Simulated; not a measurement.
**LiGa3: vibrations against volume**

Method: DFT PBEsol, scalar-relativistic, plane waves, PAW.

## (1) The system as given

It takes space group Pm-3m (No. 221, cubic). The conventional cell has a = 3.992 Å, b = 3.992 Å, c = 3.992 Å, α = 90.00°, β = 90.00°, γ = 90.00°. Li (site symmetry m-3m) has 12 Ga at 2.82 Å as nearest neighbours. Ga (site symmetry 4/mmm) is surrounded by 4 Li at 2.82 Å and 8 Ga at 2.82 Å.

As a file:

```
CELL_PARAMETERS angstrom
3.99184 0.00000 0.00000
0.00000 3.99184 0.00000
0.00000 0.00000 3.99184
ATOMIC_POSITIONS crystal
Li 0.00000 0.00000 0.00000
Ga 0.50000 0.00000 0.50000
Ga 0.00000 0.50000 0.50000
Ga 0.50000 0.50000 0.00000
```

It goes back to a database entry, which need not be the stable form.

It is the result of an earlier relaxation at this level (volume 15.90 Å³/atom; gap on the mesh: none (metal)).

## (2) Relaxing to 0.001 eV/Å, with the smearing for a metal

Response functions are second derivatives at a minimum, so forces and stress are first brought close to zero on the mesh and occupations that the response runs use.

Input file input.yaml:

```yaml
crystal:
  lattice:
    - [3.9918440435, 0.0, 0.0]
    - [0.0, 3.9918440435, 0.0]
    - [0.0, 0.0, 3.9918440435]
  atoms:
    - { symbol: Li, position: [0.0, 0.0, 0.0] }
    - { symbol: Ga, position: [0.5, 0.0, 0.5] }
    - { symbol: Ga, position: [0.0, 0.5, 0.5] }
    - { symbol: Ga, position: [0.5, 0.5, 0.0] }
basis:
  ecutwfc: 420
kpoints:
  mp_grid: { grid: [10, 10, 10] }
hamiltonian:
  xc: pbesol
scf:
  occupations: { method: fermi_dirac, width: 0.15 }
output:
  forces: true
  stress: true
  eigenvalues: true
relax:
  adjacent_minimum: "off"
  f_tol: 0.001
  max_steps: 60
  cell: { stress_tol: 0.01 }
```

Run with:

```console
> dft run input.yaml --threads 1 --pin off --max-ram 3072MiB --backend cpu --events-out ev --progress --plain --runs-dir out
```

Q: Estimate wall time and peak memory on 1 thread of Intel Xeon Platinum 8259CL at 2.50GHz (Skylake/Cascade Lake), shared host.

About 18 s, with a peak of 0.53 GiB.
